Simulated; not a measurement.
# LiMgBN2: a sublattice displacement scan

Program: an electronic-structure code. Level of theory: DFT PBE, scalar-relativistic, plane waves, PAW. These are calculated values, not measurements.

## (1) The starting structure

It takes space group I-4m2 (No. 119, tetragonal). The conventional cell has a = 3.819 Å, b = 3.819 Å, c = 8.887 Å, α = 90.00°, β = 90.00°, γ = 90.00°. Around Li (site symmetry -4m2) lie 4 N at 2.10 Å. Mg (site symmetry -4m2) has 4 N at 2.10 Å as nearest neighbours. B (site symmetry -4m2) is surrounded by 2 N at 1.34 Å. N (site symmetry 2mm) is surrounded by 1 B at 1.34 Å.

As a file:

```cif
data_structure
_symmetry_space_group_name_H-M 'I-4m2'
_symmetry_Int_Tables_number 119
_cell_length_a 3.8193
_cell_length_b 3.8193
_cell_length_c 8.8870
_cell_angle_alpha 90.000
_cell_angle_beta 90.000
_cell_angle_gamma 90.000
_cell_volume 129.64
loop_
_atom_site_label
_atom_site_type_symbol
_atom_site_symmetry_multiplicity
_atom_site_Wyckoff_symbol
_atom_site_fract_x
_atom_site_fract_y
_atom_site_fract_z
_atom_site_occupancy
Li1 Li 2 d 0.50000 0.00000 0.25000 1
Mg1 Mg 2 c 0.00000 0.50000 0.25000 1
B1 B 2 b 0.50000 0.50000 0.00000 1
N1 N 4 e 0.50000 0.50000 0.15126 1
```

Source of the structure: the Materials Project (structure only). Such an entry need not be the stable form.

## (2) Quick check of gap, pressure and forces

The input, input.yaml:

```yaml
crystal:
  lattice:
    - [-1.909656, 1.909656, 4.443522]
    - [1.909656, -1.909656, 4.443522]
    - [1.909656, 1.909656, -4.443522]
  atoms:
    - { symbol: Li, position: [0.25, 0.75, 0.5] }
    - { symbol: Mg, position: [0.75, 0.25, 0.5] }
    - { symbol: B, position: [0.5, 0.5, 0.0] }
    - { symbol: "N", position: [0.6512635, 0.6512635, 0.0] }
    - { symbol: "N", position: [0.3487365, 0.3487365, 0.0] }
basis:
  ecutwfc: 420
kpoints:
  mp_grid: { grid: [6, 6, 6] }
hamiltonian:
  xc: pbe
scf:
  occupations: { method: gaussian, width: 0.1 }
output:
  forces: true
  stress: true
  eigenvalues: true
```

On the command line:

```sh
dft run input.yaml --threads 1 --pin off --max-ram 1536MiB --backend cpu --events-out ev --progress --plain --runs-dir out
```

**Question.** How long does this run take on 1 thread of Arm Neoverse N1, shared host, and how much memory does it need?

About 6.4 s, with a peak of 0.4 GiB.
